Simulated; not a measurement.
Task: energies of removing a hydrogen of CH7OPSi, SMILES CO[SiH2]P, with the program, Python API. Give the script and its output. Use (for the species named): PBE0, cc-pVTZ basis, multiplicity 1.

```xyz
11

C    -1.5588    0.8659    0.2468
O    -1.1199   -0.1770   -0.6080
Si    0.2389   -1.0362   -0.1921
P     2.0116    0.0227   -0.9850
H    -2.4582    1.3093   -0.1921
H    -1.8230    0.4819    1.2387
H    -0.8039    1.6554    0.3354
H     0.3531   -1.1102    1.2842
H     0.1772   -2.3983   -0.7699
H     1.9940    1.1045   -0.0760
H     2.9890   -0.7180   -0.2822
```

Script `ch7opsi.py`:
```python
'''Cost of removing each kind of hydrogen from CH7OPSi, fragments frozen.'''

import dft as az


def energy(molecule, charge=0, unpaired=0):
    calc = (
        molecule.calculation()
        .basis(gaussian='cc-pVTZ')
        .functional('pbe0')
    )
    if charge:
        calc = calc.charge(charge)
    if unpaired:
        calc = calc.spin('collinear', total=unpaired)
    return calc.run().report['free_energy_ev']

def without(molecule, index):
    rest = az.Crystal.molecule()
    for i, site in enumerate(molecule.cartesian_sites):
        if i != index:
            rest = rest.atom(site.symbol, site.position_ang)
    return rest


def main() -> None:
    system = (
        az.Crystal.molecule()
        .atom('C', [-1.5588, 0.8659, 0.2468])
        .atom('O', [-1.1199, -0.177, -0.608])
        .atom('Si', [0.2389, -1.0362, -0.1921])
        .atom('P', [2.0116, 0.0227, -0.985])
        .atom('H', [-2.4582, 1.3093, -0.1921])
        .atom('H', [-1.823, 0.4819, 1.2387])
        .atom('H', [-0.8039, 1.6554, 0.3354])
        .atom('H', [0.3531, -1.1102, 1.2842])
        .atom('H', [0.1772, -2.3983, -0.7699])
        .atom('H', [1.994, 1.1045, -0.076])
        .atom('H', [2.989, -0.718, -0.2822])
    )

    whole = energy(system, 0)
    hydrogen = energy(az.Crystal.molecule().atom('H', (0, 0, 0)), 0, 1)
    print(f'E(molecule) = {whole:.5f} eV, E(H) = {hydrogen:.5f} eV')
    for index in [6, 8, 10]:
        radical = energy(without(system, index), 0, 1)
        print(f'H{index}: homolysis {96.485332 * (radical + hydrogen - whole):.1f} kJ/mol')


if __name__ == '__main__':
    main()
```

Output of `python ch7opsi.py`:
```text
E(molecule) = -20356.60825 eV, E(H) = -13.63395 eV
H6: homolysis 443.8 kJ/mol
H8: homolysis 383.1 kJ/mol
H10: homolysis 347.2 kJ/mol
```

Notes:
- These settings explore the input space; basis and method may be short of convergence.
- The geometry is a force-field or estimated start, not a minimum of this method, and the basis set is short of its limit. All parts are taken at fixed geometry, without zero-point energy.
- It ran for 50 s on 1 thread of Arm Neoverse V2, on a shared host, peak memory 0.64 GiB.
